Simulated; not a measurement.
**Cs⁴⁺ in [Kr] 4d10 5s2 5p3: an all-electron calculation**

What are the levels of the caesium ion Cs4+, how large are its shells, and how does its energy divide?

The numbers are computed with a radial shooting solver on a logarithmic mesh, Libxc functionals (scalar-relativistic Kohn-Sham, B86b exchange with PBE correlation, spin-polarised, spherical densities, point nucleus; open shells are filled with parallel spins first), except any that are marked as measured or tabulated.

## 1. The atom as given

| Item | Value |
| --- | --- |
| element | caesium (Z = 55) |
| charge | +4 |
| electrons | 51 |
| configuration | [Kr] 4d10 5s2 5p3 |

Outer shells as boxes (Hund's rule):

Cs⁴⁺
```
[Kr] core
4d [↑↓][↑↓][↑↓][↑↓][↑↓]
5s [↑↓]
5p [↑ ][↑ ][↑ ]
```

In the logs a row gives level, spin channel, occupation and eigenvalue; Etot, Ekin, Encl (electron-nucleus), Eh (Hartree) and Exc are energies, all in hartree; err is the last residual, it the number of iterations.

## 2. The run

Settings of this run:

```text
Z 55
configuration [Kr] 4d10 5s2 5p3 6s0 4f0
relativity scalar-relativistic
functional b86_mgc,pbe
spin polarised
nucleus point
c 137.035999084
```

Log:

```text
1s      1   1.0000       -1317.41408169
2s      1   1.0000        -208.01127173
2p      1   3.0000        -186.75651120
3s      1   1.0000         -44.52169287
3p      1   3.0000         -37.68218976
3d      1   5.0000         -27.64617840
4s      1   1.0000          -9.69434556
4p      1   3.0000          -7.50573751
4d      1   5.0000          -4.31897915
5s      1   1.0000          -2.47091273
5p      1   3.0000          -1.91760950
6s      1   0.0000          -0.99686848
4f      1   0.0000          -1.15726532
1s      2   1.0000       -1317.40774019
2s      2   1.0000        -208.00830112
2p      2   3.0000        -186.75121895
3s      2   1.0000         -44.51631525
3p      2   3.0000         -37.67601475
3d      2   5.0000         -27.64024593
4s      2   1.0000          -9.68123091
4p      2   3.0000          -7.49193395
4d      2   5.0000          -4.29910638
5s      2   1.0000          -2.36237814
5p      2   0.0000          -1.80431663
6s      2   0.0000          -0.94201474
4f      2   0.0000          -1.09360478
Etot -7783.8958612198485
Ekin 8201.831292070852
Encl -18755.311395385143
Eh 2961.11023460012
Exc -191.5259925056783
err 4.2365377980744435e-09
it 14
```

## 3. Radial structure

From the orbitals of this run (lengths in bohr):

```
  level  occupation  energy (eV)      <r>  outermost maximum (interpolated)  90 % within  nodes
  1s up           1       -35849  0.02611                            0.0168       0.0470      0
1s down           1       -35848  0.02611                            0.0168       0.0470      0
  2s up           1      -5660.3   0.1121                            0.0949        0.173      1
2s down           1      -5660.2   0.1121                            0.0949        0.173      1
  2p up           3      -5081.9  0.09820                            0.0762        0.160      0
2p down           3      -5081.8  0.09820                            0.0762        0.160      0
  3s up           1      -1211.5   0.2990                             0.272        0.439      2
3s down           1      -1211.4   0.2990                             0.272        0.439      2
  3p up           3      -1025.4   0.2970                             0.267        0.445      1
3p down           3      -1025.2   0.2969                             0.267        0.445      1
  3d up           5      -752.29   0.2735                             0.220        0.429      0
3d down           5      -752.13   0.2735                             0.220        0.429      0
  4s up           1      -263.80   0.6941                             0.642        0.998      3
4s down           1      -263.44   0.6939                             0.642        0.998      3
  4p up           3      -204.24   0.7385                             0.672         1.08      2
4p down           3      -203.87   0.7378                             0.673         1.07      2
  4d up           5      -117.53   0.8334                             0.720         1.26      1
4d down           5      -116.98   0.8292                             0.720         1.25      1
  5s up           1      -67.237    1.640                              1.51         2.33      4
5s down           1      -64.284    1.633                              1.49         2.33      4
  5p up           3      -52.181    1.849                              1.69         2.64      3
5p down           0      -49.098    1.856                              1.68         2.67      3
  4f up           0      -31.491    1.394                             0.901         2.38      0
4f down           0      -29.759    1.343                             0.876         2.31      0
  6s up           0      -27.126    3.345                              3.23         4.67      5
```

Radial density 4πr²ρ:

```
r (bohr)  4πr²ρ (e/bohr)
 0.00121           3.127
 0.00184           6.252
 0.00278           12.06
 0.00422           22.05
 0.00644           37.51
 0.00977           55.87
  0.0148           69.81
  0.0224           70.03
  0.0340           62.80
  0.0520           74.40
  0.0788           93.52
   0.119           75.73
   0.181           71.71
   0.275           72.31
   0.416           30.20
   0.636           31.38
   0.964           17.35
    1.46           6.007
    2.22           2.214
    3.36          0.1649
```

Slater integrals of the outer shells (eV):

```
integral  shells   value
      F0  5p, 5p  13.231
      F2  5p, 5p   7.245
      F0  5p, 5s  13.970
      G1  5p, 5s   9.477
      F0  5p, 4d  16.324
      F2  5p, 4d   4.895
      G1  5p, 4d   1.495
      G3  5p, 4d   1.436
      F0  5p, 4p  16.572
      F2  5p, 4p   4.372
```

X-ray form factor f at sin θ/λ (1/Å): 0.05: 50.42, 0.15: 46.42, 0.25: 40.85, 0.4: 33.36, 0.6: 26.03, 1: 17.89, 1.5: 12.81.

## 4. Results

| quantity | value |
| --- | --- |
| total energy | -7783.8959 hartree |
| exchange-correlation share of it | 2.46 % |
| −T/E | 1.0537 |
| highest occupied level | 5p up, -52.181 eV |
| most extended occupied level | 5p up, <r> = 1.85 bohr |
| radius at density 0.001 e/bohr³ | 3.41 bohr |
| maxima of the radial density | 4 |
| ionisation energy, NIST | 56 (theory) eV |

The radial density shows 4 maxima for 5 occupied principal shells; where shells overlap, one shows as a shoulder or not at all. Relativity lifts −T/E to 1.054. The top level binds by 52.181 eV, 93 % of the NIST ionisation energy of 56 eV. Open shells are spherical and high-spin; term and fine-structure splittings are not resolved. Spin-orbit splitting is averaged out at the scalar-relativistic level.

Time and hardware: the run behind this took 0.27 s of wall time on one thread (processor not recorded).
